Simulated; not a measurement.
# Cl: candidate structures, part 2 of 2

Which of 2 starting structures gives the lowest energy for Cl? Each is relaxed alike.

DFT PBE, scalar-relativistic, plane waves, PAW. The steps go on from the part before.

### 6 A first look at the start (candidate B)

input.yaml reads:

```yaml
crystal:
  lattice:
    - [4.3268724075, 0.0, 0.0]
    - [-2.1634362037, 3.7471814238, 0.0]
    - [0.0, 0.0, 7.1393394723]
  atoms:
    - { symbol: Cl, position: [0.3333333333, 0.6666666667, 0.4375] }
    - { symbol: Cl, position: [0.6666666667, 0.3333333333, 0.9375] }
    - { symbol: Cl, position: [0.6666666667, 0.3333333333, 0.5625] }
    - { symbol: Cl, position: [0.3333333333, 0.6666666667, 0.0625] }
basis:
  ecutwfc: 420
kpoints:
  mp_grid: { grid: [6, 6, 4] }
hamiltonian:
  xc: pbe
scf:
  occupations: { method: gaussian, width: 0.1 }
  lower_state_search: "off"
output:
  forces: true
  stress: true
  eigenvalues: true
```

The log of the run, shortened:

```text
[...]
SCF converged after 6 iterations
Free energy (F): -4314.603400 eV
[...]
E sigma→0 (E₀):  -4314.589391 eV
Entropy (-TS):   -0.028017 eV (-7.004 meV/atom)
Fermi energy:    1.021048 eV
[...]
--- Forces (eV/Å), atoms counted from 1 ---
  atom   1  Cl    -0.00000000    -0.00000000    -0.26723245
  atom   2  Cl     0.00000000     0.00000000    -0.26723245
  atom   3  Cl     0.00000000     0.00000000     0.26723245
[...]
--- Stress (GPa, compression-positive) ---
        3.800419       0.000000       0.000000
        0.000000       3.800419       0.000000
        0.000000       0.000000       2.467639
  P = ⅓ Tr σ = 3.3562 GPa (33.562 kbar)
--- Band table (eV; the first three rows and the last of 21) ---
  k-point 0: bands = ["-14.8793", "-14.2020", "-12.5516", "-11.5581", "-2.7853", "-2.7383", "-2.7383", "-2.2408", "-2.2408", "-2.2177", "-0.0197", "-0.0183", "-0.0183", "0.7089", "0.7089", "1.0260", "7.4331", "9.7150"]
[...]
```

Run time: 2.5 s. Hardware: 1 thread of an x86-64 CPU, shared host; peak memory 0.39 GiB.

The probe gives pressure 3.4 GPa, largest force 0.27 eV/Å, gap on this mesh none (metal). The gap decides the next run's mesh: 12×12×8 points.

### 7 Relaxing cell and atoms (candidate B)

Edit input.yaml of step 6 so:

```diff
@@ -13,3 +13,3 @@
 kpoints:
-  mp_grid: { grid: [6, 6, 4] }
+  mp_grid: { grid: [12, 12, 8] }
 hamiltonian:
@@ -18,3 +18,2 @@
   occupations: { method: gaussian, width: 0.1 }
-  lower_state_search: "off"
 output:
@@ -23 +22,6 @@
   eigenvalues: true
+relax:
+  adjacent_minimum: "off"
+  f_tol: 0.01
+  max_steps: 80
+  cell: { stress_tol: 0.05 }
```

The log of the run:

```text
Warning: RAYON_NUM_THREADS=1 ignored (pool sized by the plan → 1); use --threads N
[... 8 set-up lines as earlier in the session ...]
Crystal: 4 atoms, lattice volume = 115.754 Å³
Basis set: ecut = 420 eV, 2249 PW (Γ), exchange–correlation on 60×60×96 points (8 copies of the dense FFT grid, shifted against one another)
Bands: 18, of which v1, the nominal top of the filled ones, is band 14 counted from 1 (13 counted from 0)
[... 1 set-up line as earlier in the session ...]
Space group: P63/mmc (ITA 194), of the structure as read, at distance tolerance 4.9e-5 Å
k-points: 95 of 1152
[... 6 set-up lines as earlier in the session ...]
SCF iter   1: F=—  HF=-4314.600220 eV  |F-HF|=—  |Δ(HF+E_count)|=         —  Δρ=2.22e-3  dr2=6.91e-3  ethr=1.77e-3  ⟨swp⟩=7.1  Hψ=9085  notcnv=0
preconditioner: auto → LDOS  [metal: Δε(μ)=0.007 eV  Ē_g=9.949 eV  σ=0.100 eV  W_gap=0.04  n_scr=22 (ndim 8)  ℏωp=18.3 eV  f_vac=0.171  D(μ)=6.55/eV (n_scr^D=66)  β→1.0]
SCF iter   2: F=—  HF=-4314.597535 eV  |F-HF|=—  |Δ(HF+E_count)|=   2.69e-3  Δρ=7.73e-4  dr2=5.24e-4  ethr=2.47e-5  ⟨swp⟩=2.0  Hψ=3811  notcnv=0
SCF iter   3: F=—  HF=-4314.597737 eV  |F-HF|=—  |Δ(HF+E_count)|=   2.02e-4  Δρ=4.63e-4  dr2=2.04e-4  ethr=1.87e-6  ⟨swp⟩=2.3  Hψ=3061  notcnv=0
SCF iter   4: F=—  HF=-4314.597682 eV  |F-HF|=—  |Δ(HF+E_count)|=   5.48e-5  Δρ=6.63e-5  dr2=5.25e-6  ethr=7.27e-7  ⟨swp⟩=2.0  Hψ=2680  notcnv=0
SCF iter   5: F=—  HF=-4314.597667 eV  |F-HF|=—  |Δ(HF+E_count)|=   1.51e-5  Δρ=1.73e-5  dr2=2.78e-7  ethr=1.88e-8  ⟨swp⟩=2.0  Hψ=3038  notcnv=0
SCF iter   6: F=-4314.597667 eV  HF=-4314.597667 eV  |F-HF|=1.37e-8  |Δ(HF+E_count)|=   1.85e-7  Δρ=2.72e-6  dr2=5.11e-9  ethr=3.57e-10  ⟨swp⟩=5.7  Hψ=8207  notcnv=0
SCF 1 converged in 6 iterations: F = -4314.597667 eV  dr2 = 5.11e-9
relax step   1: F+E_penalty+E_count = -4314.59766700 eV  Δ(F+E_penalty+E_count) = +0.000e0 eV  max|allowed force component| = 2.129e-1 eV/Å  Δτ_max = 0.0000 Å  P = +3.392 GPa  Ω = 115.754 Å³  (6 SCF iters, dr2 threshold 1.00e-7 eV, accepted)
Crystal: 4 atoms, lattice volume = 127.348 Å³
Basis set: ecut = 420 eV, 2539 PW (Γ), exchange–correlation on 60×60×96 points (8 copies of the dense FFT grid, shifted against one another)
[... 2 set-up lines as earlier in the session ...]
iter 1 solved again at ethr=8.47e-5 eV; its pass at ethr=3.10e-3 eV (dr2=2.37e-2 eV) is discarded
SCF iter   1: F=—  HF=-4314.769369 eV  |F-HF|=—  |Δ(HF+E_count)|=         —  Δρ=5.58e-3  dr2=2.34e-2  ethr=8.47e-5  ⟨swp⟩=1.0  Hψ=10561  notcnv=0
preconditioner: auto → LDOS  [metal: Δε(μ)=0.006 eV  Ē_g=9.706 eV  σ=0.100 eV  W_gap=0.03  n_scr=22 (ndim 8)  ℏωp=17.4 eV  f_vac=0.194  D(μ)=7.91/eV (n_scr^D=84)  β→1.0]
SCF iter   2: F=—  HF=-4314.765060 eV  |F-HF|=—  |Δ(HF+E_count)|=   4.31e-3  Δρ=3.94e-3  dr2=1.04e-2  ethr=8.34e-5  ⟨swp⟩=2.9  Hψ=3055  notcnv=0
SCF iter   3: F=—  HF=-4314.762644 eV  |F-HF|=—  |Δ(HF+E_count)|=   2.42e-3  Δρ=3.20e-4  dr2=1.54e-4  ethr=3.71e-5  ⟨swp⟩=2.0  Hψ=2930  notcnv=0
SCF iter   4: F=—  HF=-4314.762633 eV  |F-HF|=—  |Δ(HF+E_count)|=   1.10e-5  Δρ=5.81e-5  dr2=5.95e-6  ethr=5.50e-7  ⟨swp⟩=2.1  Hψ=2713  notcnv=0
SCF iter   5: F=—  HF=-4314.762633 eV  |F-HF|=—  |Δ(HF+E_count)|=   3.53e-7  Δρ=1.97e-5  dr2=5.31e-7  ethr=1.43e-9  ⟨swp⟩=7.0  Hψ=9750  notcnv=0
SCF iter   6: F=-4314.762633 eV  HF=-4314.762633 eV  |F-HF|=2.19e-8  |Δ(HF+E_count)|=   1.07e-7  Δρ=3.70e-6  dr2=1.47e-8  ethr=1.43e-9  ⟨swp⟩=5.0  Hψ=7352  notcnv=0
SCF 2 converged in 6 iterations: F = -4314.762633 eV  dr2 = 1.47e-8
relax step   2: F+E_penalty+E_count = -4314.76263283 eV  Δ(F+E_penalty+E_count) = -1.650e-1 eV  max|allowed force component| = 3.780e-1 eV/Å  Δτ_max = 0.0201 Å  P = +0.686 GPa  Ω = 127.348 Å³  energy of the carried Pulay correction = -9.026e-5 eV  (6 SCF iters, dr2 threshold 4.00e-7 eV, accepted)
Crystal: 4 atoms, lattice volume = 137.182 Å³
Basis set: ecut = 420 eV, 2695 PW (Γ), exchange–correlation on 60×60×96 points (8 copies of the dense FFT grid, shifted against one another)
iter 1 solved again at ethr=1.82e-3 eV; its pass at ethr=3.10e-3 eV (dr2=5.10e-1 eV) is discarded
SCF iter   1: F=—  HF=-4315.218924 eV  |F-HF|=—  |Δ(HF+E_count)|=         —  Δρ=2.61e-2  dr2=5.06e-1  ethr=1.82e-3  ⟨swp⟩=1.0  Hψ=10788  notcnv=0
preconditioner: auto → LDOS  [metal: Δε(μ)=0.005 eV  Ē_g=9.606 eV  σ=0.100 eV  W_gap=0.03  n_scr=22 (ndim 8)  ℏωp=16.8 eV  f_vac=0.214  D(μ)=6.22/eV (n_scr^D=42)  β→1.0]
SCF iter   2: F=—  HF=-4315.161760 eV  |F-HF|=—  |Δ(HF+E_count)|=   5.72e-2  Δρ=2.14e-2  dr2=3.32e-1  ethr=1.81e-3  ⟨swp⟩=2.0  Hψ=3420  notcnv=0
SCF iter   3: F=—  HF=-4315.080758 eV  |F-HF|=—  |Δ(HF+E_count)|=   8.10e-2  Δρ=7.86e-4  dr2=6.93e-4  ethr=1.19e-3  ⟨swp⟩=2.9  Hψ=3201  notcnv=0
SCF iter   4: F=—  HF=-4315.081196 eV  |F-HF|=—  |Δ(HF+E_count)|=   4.37e-4  Δρ=3.19e-4  dr2=1.78e-4  ethr=2.47e-6  ⟨swp⟩=2.1  Hψ=2924  notcnv=0
SCF iter   5: F=—  HF=-4315.081132 eV  |F-HF|=—  |Δ(HF+E_count)|=   6.41e-5  Δρ=8.90e-5  dr2=6.96e-6  ethr=6.36e-7  ⟨swp⟩=2.0  Hψ=2687  notcnv=0
SCF iter   6: F=-4315.081133 eV  HF=-4315.081133 eV  |F-HF|=2.77e-7  |Δ(HF+E_count)|=   1.25e-6  Δρ=1.44e-5  dr2=1.78e-7  ethr=1.43e-9  ⟨swp⟩=3.7  Hψ=8698  notcnv=0
SCF 3 converged in 6 iterations: F = -4315.081133 eV  dr2 = 1.78e-7
relax step   3: F+E_penalty+E_count = -4315.08113336 eV  Δ(F+E_penalty+E_count) = -3.185e-1 eV  max|allowed force component| = 1.422e0 eV/Å  Δτ_max = 0.0948 Å  P = -1.042 GPa  Ω = 137.182 Å³  energy of the carried Pulay correction = -1.604e-4 eV  (6 SCF iters, dr2 threshold 4.00e-7 eV, accepted)
[... from here on, the SCF cycles and remarks between the steps are left out ...]
relax step   4: F+E_penalty+E_count = -4316.22371173 eV  Δ(F+E_penalty+E_count) = -1.143e0 eV  max|allowed force component| = 2.671e0 eV/Å  Δτ_max = 0.1470 Å  P = -2.745 GPa  Ω = 144.795 Å³  energy of the carried Pulay correction = -2.110e-4 eV  (6 SCF iters, dr2 threshold 4.00e-7 eV, accepted)
relax step   5: F+E_penalty+E_count = -4317.76124924 eV  Δ(F+E_penalty+E_count) = -1.538e0 eV  max|allowed force component| = 5.246e-1 eV/Å  Δτ_max = 0.1948 Å  P = +1.889 GPa  Ω = 146.750 Å³  energy of the carried Pulay correction = -2.236e-4 eV  (6 SCF iters, dr2 threshold 4.00e-7 eV, accepted)
relax step   6: F+E_penalty+E_count = -4317.82705033 eV  Δ(F+E_penalty+E_count) = -6.580e-2 eV  max|allowed force component| = 6.258e-1 eV/Å  Δτ_max = 0.0074 Å  P = -0.325 GPa  Ω = 152.365 Å³  energy of the carried Pulay correction = -2.586e-4 eV  (6 SCF iters, dr2 threshold 4.00e-7 eV, accepted)
relax step   7: F+E_penalty+E_count = -4317.88117532 eV  Δ(F+E_penalty+E_count) = -5.412e-2 eV  max|allowed force component| = 3.287e-1 eV/Å  Δτ_max = 0.0574 Å  P = +0.576 GPa  Ω = 157.853 Å³  energy of the carried Pulay correction = -2.915e-4 eV  (6 SCF iters, dr2 threshold 4.00e-7 eV, accepted)
relax step   8: F+E_penalty+E_count = -4317.89121991 eV  Δ(F+E_penalty+E_count) = -1.004e-2 eV  max|allowed force component| = 2.847e-2 eV/Å  Δτ_max = 0.0034 Å  P = +0.080 GPa  Ω = 158.883 Å³  energy of the carried Pulay correction = -2.975e-4 eV  (5 SCF iters, dr2 threshold 4.00e-7 eV, accepted)
relax step   9: F+E_penalty+E_count = -4317.89311478 eV  Δ(F+E_penalty+E_count) = -1.895e-3 eV  max|allowed force component| = 1.276e-2 eV/Å  Δτ_max = 0.0176 Å  P = -0.079 GPa  Ω = 160.109 Å³  energy of the carried Pulay correction = -3.047e-4 eV  (5 SCF iters, dr2 threshold 2.92e-7 eV, accepted)
relax step  10: F+E_penalty+E_count = -4317.89412462 eV  Δ(F+E_penalty+E_count) = -1.010e-3 eV  max|allowed force component| = 1.454e-2 eV/Å  Δτ_max = 0.0037 Å  P = -0.075 GPa  Ω = 157.954 Å³  energy of the carried Pulay correction = -2.921e-4 eV  (5 SCF iters, dr2 threshold 1.87e-8 eV, accepted)
relax step  11: F+E_penalty+E_count = -4317.89492087 eV  Δ(F+E_penalty+E_count) = -7.962e-4 eV  max|allowed force component| = 4.038e-4 eV/Å  Δτ_max = 0.0002 Å  P = -0.020 GPa  Ω = 154.754 Å³  energy of the carried Pulay correction = -2.731e-4 eV  (5 SCF iters, dr2 threshold 3.32e-8 eV, accepted)
relax step  12: F+E_penalty+E_count = -4317.89506321 eV  Δ(F+E_penalty+E_count) = -1.423e-4 eV  max|allowed force component| = 1.612e-4 eV/Å  Δτ_max = 0.0004 Å  P = +0.002 GPa  Ω = 152.708 Å³  energy of the carried Pulay correction = -2.607e-4 eV  (7 SCF iters, accepted)
relax step  13: F+E_penalty+E_count = -4317.91124704 eV  Δ(F+E_penalty+E_count) = -1.618e-2 eV  max|allowed force component| = 8.262e-3 eV/Å  Δτ_max = 0.0000 Å  P = +0.133 GPa  Ω = 152.708 Å³  stress off target by 3.03e-1 GPa  SCF on the basis re-selected at this cell (its energy is not comparable with the rows above)  (6 SCF iters)
relax step  14: F+E_penalty+E_count = -4317.91460173 eV  Δ(F+E_penalty+E_count) = -3.355e-3 eV  max|allowed force component| = 3.132e-3 eV/Å  Δτ_max = 0.0107 Å  P = +0.056 GPa  Ω = 156.411 Å³  energy of the carried Pulay correction = -4.184e-5 eV  (5 SCF iters, dr2 threshold 2.30e-7 eV, accepted)
relax step  15: F+E_penalty+E_count = -4317.91560760 eV  Δ(F+E_penalty+E_count) = -1.006e-3 eV  max|allowed force component| = 2.841e-3 eV/Å  Δτ_max = 0.0114 Å  P = +0.002 GPa  Ω = 158.192 Å³  energy of the carried Pulay correction = -6.496e-5 eV  (6 SCF iters, dr2 threshold 4.74e-8 eV, accepted)
relax step  16: F+E_penalty+E_count = -4317.91561424 eV  Δ(F+E_penalty+E_count) = -6.644e-6 eV  max|allowed force component| = 3.492e-4 eV/Å  Δτ_max = 0.0002 Å  P = +0.002 GPa  Ω = 158.861 Å³  energy of the carried Pulay correction = -7.649e-5 eV  (6 SCF iters, accepted)
iter 1 solved again at ethr=3.65e-7 eV; its pass at ethr=3.10e-3 eV (dr2=1.02e-4 eV) is discarded
SCF iter   1: F=—  HF=-4317.915587 eV  |F-HF|=—  |Δ(HF+E_count)|=         —  Δρ=2.52e-5  dr2=4.08e-8  ethr=3.65e-7  ⟨swp⟩=3.0  Hψ=14429  notcnv=0
eigensolver tolerance schedule: the retry pair's looser diagonalisation over-reported the residual by 2506.16 of it (diagonalisation noise at 0.42 of the residual, at the tolerance the schedule requests for it); recorded, not acted on — ethr = c·dr2/N_el stays at c = 1.0e-1
preconditioner: auto → Resta (q_TF=auto, 2.043 Å⁻¹)  ε∞=3.0  [insulator: Δε(μ)=2.050 eV  Ē_g=10.924 eV  σ=0.100 eV  W_gap=1.00  n_scr=24 (ndim 8)  ℏωp=15.6 eV  f_vac=0.233  D(μ)=0.00/eV (n_scr^D=0)  ε∞_Penn≈3.0]
SCF iter   2: F=—  HF=-4317.915660 eV  |F-HF|=—  |Δ(HF+E_count)|=   7.34e-5  Δρ=1.28e-5  dr2=1.09e-8  ethr=1.46e-10  ⟨swp⟩=2.2  Hψ=3077  notcnv=0
SCF iter   3: F=—  HF=-4317.915680 eV  |F-HF|=—  |Δ(HF+E_count)|=   2.01e-5  Δρ=1.01e-6  dr2=1.22e-9  ethr=3.91e-11  ⟨swp⟩=2.0  Hψ=3040  notcnv=0
SCF iter   4: F=—  HF=-4317.915680 eV  |F-HF|=—  |Δ(HF+E_count)|=   4.24e-8  Δρ=2.38e-7  dr2=9.51e-11  ethr=4.37e-12  ⟨swp⟩=2.2  Hψ=2545  notcnv=0
SCF iter   5: F=-4317.915680 eV  HF=-4317.915680 eV  |F-HF|=5.46e-12  |Δ(HF+E_count)|=  5.84e-10  Δρ=3.39e-8  dr2=2.51e-12  ethr=1.00e-12  ⟨swp⟩=6.1  Hψ=7800  notcnv=0
SCF 17 converged in 5 iterations: F = -4317.915680 eV  dr2 = 2.51e-12
relax step  17: F+E_penalty+E_count = -4317.91568046 eV  Δ(F+E_penalty+E_count) = -6.622e-5 eV  max|allowed force component| = 3.143e-4 eV/Å  Δτ_max = 0.0000 Å  P = +0.001 GPa  Ω = 158.861 Å³  stress off target by 1.61e-3 GPa  SCF on the basis re-selected at this cell (its energy is not comparable with the rows above)  (5 SCF iters)
basis re-selected at this cell: Δ(F+E_penalty+E_count) = -6.622e-5 eV, ΔP = -0.000 GPa vs the last step (what re-selecting the basis moved, of the pressure what is left beyond the Pulay correction that the steps carried, after the strain that the cell walked since its last selection, with what the two solves' SCF thresholds leave and, on support functions, any second-order correction that the steps lacked; it is no measure of the basis error at this ecutwfc). This SCF's stress stands 1.61e-3 GPa from its target on what of the cell is left free (relax.cell.stress_tol is 5.00e-2 GPa) and its largest allowed force component is 3.14e-4 eV/Å (relax.f_tol is 1.00e-2 eV/Å): within both
SCF converged after 5 iterations
Free energy (F): -4317.915680 eV
Harris-Foulkes:  -4317.915680 eV  (|F-HF|=5.46e-12)
Internal energy: -4317.915680 eV  (E = F + TS)
E sigma→0 (E₀):  -4317.915680 eV
Fermi energy:    -0.512307 eV
--- Per-component energies (eV) ---
  E_band       = -205.241527
  E_kinetic    = 637.999215
  E_local      = -1406.611580  (includes V_loc(G=0)·N_el)
  E_nonlocal   = 114.602024
  E_hartree    = 458.466708
  E_xc         = -423.942350
  E_vxc        = -481.796494  (∫ρ·V_xc dr)
  E_paw        = -2636.005115  (= ΣΔE_a)
  E_vpaw       = 13.631550  (= ΣTr[D̂ρ^β])
  E_aug_tail   = 0.000367  (compensation charges beyond the density's cutoff)
  E_ewald      = -1062.424950
  E_smearing   = -0.000000  (= −TS)
  E_closure    = 0.000000  (closes the sum)
  Σ components = -4317.915680   (vs F -4317.915680, Δ=0.00e0)
--- Forces (eV/Å), atoms counted from 1 ---
  atom   1  Cl     0.00000000    -0.00000000     0.00031430
  atom   2  Cl    -0.00000000     0.00000000     0.00031430
  atom   3  Cl    -0.00000000     0.00000000    -0.00031430
  atom   4  Cl    -0.00000000    -0.00000000    -0.00031430
  max |Σ_I F_I| component: 1.39e-17 eV/Å
--- Stress (GPa, compression-positive) ---
        0.001317      -0.000000      -0.000000
        0.000000       0.001317      -0.000000
       -0.000000      -0.000000       0.001614
  P = ⅓ Tr σ = 0.0014 GPa (0.014 kbar)
--- Band table (eV; the first three rows and the last of 95) ---
  k-point 0: bands = ["-18.0954", "-18.0025", "-14.1143", "-13.7788", "-6.9334", "-6.1292", "-4.3604", "-4.3604", "-4.1923", "-4.1923", "-1.9066", "-1.9066", "-1.5688", "-1.5688", "0.5054", "1.5380", "4.3643", "4.6379"]
  k-point 1: bands = ["-18.0920", "-18.0062", "-14.1020", "-13.7920", "-6.9045", "-6.1621", "-4.3547", "-4.3547", "-4.1994", "-4.1994", "-1.8933", "-1.8933", "-1.5814", "-1.5814", "0.5431", "1.4934", "4.4029", "4.6574"]
  k-point 2: bands = ["-18.0824", "-18.0167", "-14.0666", "-13.8296", "-6.8217", "-6.2547", "-4.3380", "-4.3380", "-4.2194", "-4.2194", "-1.8556", "-1.8556", "-1.6171", "-1.6171", "0.6500", "1.3708", "4.5023", "4.7020"]
  k-point 94: bands = ["-18.0118", "-18.0118", "-13.9039", "-13.9039", "-6.5177", "-6.5177", "-4.6296", "-4.6296", "-4.6200", "-4.6200", "-2.0001", "-2.0001", "-1.9701", "-1.9701", "1.0847", "1.0847", "7.2610", "7.2610"]
--- Relaxed structure (15 steps of the walk, 15 accepted, 2 SCFs on fresh bases) ---
  F+E_penalty+E_count = -4317.91568046 eV   max|allowed force component| = 3.143e-4 eV/Å   (the final SCF, on the basis selected at the relaxed cell)
  cell:  # Å, volume = 158.8615 Å³
    - [4.456451346630286, -2.973186956119482e-11, 5.129679306585969e-34]
    - [-2.228225673289394, 3.8594000769260646, -2.527060623776203e-33]
    - [2.3511030154227755e-33, -4.326029548377907e-33, 9.23654603162141]
  atoms:
    - { symbol: Cl, position: [0.33333333333333337, 0.6666666666666666, 0.35882458267603684] }
    - { symbol: Cl, position: [0.6666666666666667, 0.3333333333333333, 0.8588245826760369] }
    - { symbol: Cl, position: [0.6666666666666667, 0.3333333333333333, 0.6411754173239629] }
    - { symbol: Cl, position: [0.33333333333333337, 0.6666666666666666, 0.14117541732396308] }
```

Wall time 3.4 min (1 thread of an x86-64 CPU, shared host); peak memory 0.57 GiB.

Step by step:

| step | energy from step 1 (eV/cell) | largest force component (eV/Å) | pressure (GPa) | volume (Å³) |
| --- | --- | --- | --- | --- |
| 1 | 0.0000 | 0.2129 | 3.39 | 115.75 |
| 2 | -0.1650 | 0.3780 | 0.69 | 127.35 |
| 3 | -0.4835 | 1.4221 | -1.04 | 137.18 |
| 4 | -1.6260 | 2.6708 | -2.75 | 144.80 |
| 5 | -3.1636 | 0.5246 | 1.89 | 146.75 |
| 6 | -3.2294 | 0.6258 | -0.32 | 152.37 |
| 7 | -3.2835 | 0.3287 | 0.58 | 157.85 |
| 8 | -3.2936 | 0.0285 | 0.08 | 158.88 |
| 9 | -3.2954 | 0.0128 | -0.08 | 160.11 |
| 10 | -3.2965 | 0.0145 | -0.07 | 157.95 |
| 11 | -3.2973 | 0.0004 | -0.02 | 154.75 |
| 12 | -3.2974 | 0.0002 | 0.00 | 152.71 |
| 13 | -3.3136 | 0.0083 | 0.13 | 152.71 |
| 14 | -3.3169 | 0.0031 | 0.06 | 156.41 |
| 15 | -3.3179 | 0.0028 | 0.00 | 158.19 |
| 16 | -3.3179 | 0.0003 | 0.00 | 158.86 |
| 17 | -3.3180 | 0.0003 | 0.00 | 158.86 |

Step 1 is the start. Steps 13, 17 each repeat the geometry before them on a plane-wave basis chosen anew, so the energy can jump there without any move.

|  | before | after | change |
| --- | --- | --- | --- |
| a (Å) | 4.327 | 4.456 | +3.0 % |
| b (Å) | 4.327 | 4.456 | +3.0 % |
| c (Å) | 7.139 | 9.237 | +29.4 % |
| volume (Å³/atom) | 28.94 | 39.72 | +37.2 % |
| shortest distance (Å) | 2.653 | 2.010 | -24.2 % |
| space group (0.01 Å) | P6_3/mmc | P6_3/mmc | same |

The end holds layers, chains or molecules that no bond joins, and this functional has no dispersion term, so the space between them comes out too large.

The run keeps the 24 symmetry operations of the start, so it could not have lowered the symmetry.

### 8 Second relaxation, mesh chosen anew (candidate B)

input.yaml reads:

```yaml
crystal:
  lattice:
    - [4.4564513466, 0.0, 0.0]
    - [-2.2282256733, 3.8594000769, 0.0]
    - [0.0, 0.0, 9.2365460316]
  atoms:
    - { symbol: Cl, position: [0.3333333333, 0.6666666667, 0.3588245827] }
    - { symbol: Cl, position: [0.6666666667, 0.3333333333, 0.8588245827] }
    - { symbol: Cl, position: [0.6666666667, 0.3333333333, 0.6411754173] }
    - { symbol: Cl, position: [0.3333333333, 0.6666666667, 0.1411754173] }
basis:
  ecutwfc: 420
kpoints:
  mp_grid: { grid: [9, 9, 4] }
hamiltonian:
  xc: pbe
scf:
  occupations: { method: gaussian, width: 0.02 }
output:
  forces: true
  stress: true
  eigenvalues: true
relax:
  adjacent_minimum: "off"
  f_tol: 0.01
  max_steps: 80
  cell: { stress_tol: 0.05 }
```

The log of the run, shortened:

```text
Warning: RAYON_NUM_THREADS=1 ignored (pool sized by the plan → 1); use --threads N
[...]
[... 3 set-up lines as earlier in the session ...]
[...]
Crystal: 4 atoms, lattice volume = 158.861 Å³
Basis set: ecut = 420 eV, 3109 PW (Γ), exchange–correlation on 60×60×128 points (8 copies of the dense FFT grid, shifted against one another)
[...]
  cell:  # Å, volume = 158.8615 Å³
    - [4.456451346608677, 0.0, 0.0]
    - [-2.2282256733043386, 3.859400076892485, 0.0]
    - [0.0, 0.0, 9.2365460316]
  atoms:
    - { symbol: Cl, position: [0.3333333333333333, 0.6666666666666666, 0.35882458270000006] }
    - { symbol: Cl, position: [0.6666666666666666, 0.3333333333333333, 0.8588245827000001] }
    - { symbol: Cl, position: [0.6666666666666666, 0.3333333333333333, 0.6411754173000002] }
    - { symbol: Cl, position: [0.3333333333333333, 0.6666666666666666, 0.14117541730000002] }
```

Run time: 13 s. Hardware: 1 thread of an x86-64 CPU, shared host; peak memory 0.46 GiB.

The steps of the relaxation:

| step | energy from step 1 (eV/cell) | largest force component (eV/Å) | pressure (GPa) | volume (Å³) |
| --- | --- | --- | --- | --- |
| 1 | 0.0000 | 0.0003 | 0.00 | 158.86 |
| 2 | 0.0000 | 0.0003 | 0.00 | 158.86 |

Step 1 is the start. Step 2 repeats the geometry before it on a plane-wave basis chosen anew for that cell, so its energy need not be comparable with the rows above.

|  | before | after | change |
| --- | --- | --- | --- |
| a (Å) | 4.456 | 4.456 | 0.0 % |
| b (Å) | 4.456 | 4.456 | 0.0 % |
| c (Å) | 9.237 | 9.237 | 0.0 % |
| volume (Å³/atom) | 39.72 | 39.72 | 0.0 % |
| shortest distance (Å) | 2.010 | 2.010 | 0.0 % |
| space group (0.01 Å) | P6_3/mmc | P6_3/mmc | same |

Forces and stress were held to the start's 24 operations: a distortion of lower symmetry was not tested.

### 9 What came out

The summary covers parts 1 to 2.

| candidate | start | space group at the end | atoms | volume (Å³/atom) | energy above the lowest (meV/atom) | gap on the mesh (eV) |
| --- | --- | --- | --- | --- | --- | --- |
| B | lonsdaleite type (P6_3/mmc, No. 194) | P6_3/mmc | 4 | 39.72 | 0.0 | 2.05 |
| A | dhcp type (P6_3/mmc, No. 194) | P6_3/mmc | 4 | 23.25 | 689.2 | 0.00 |

What this shows: B (P6_3/mmc) is lowest, 689 meV/atom under A. The ranking holds among these candidates alone. The final runs have no spin polarisation, so no magnetic state was tried and one may lie lower.

These are semilocal Kohn-Sham gaps, which aren't the measured quantity. Such gaps usually fall short of the measured ones.
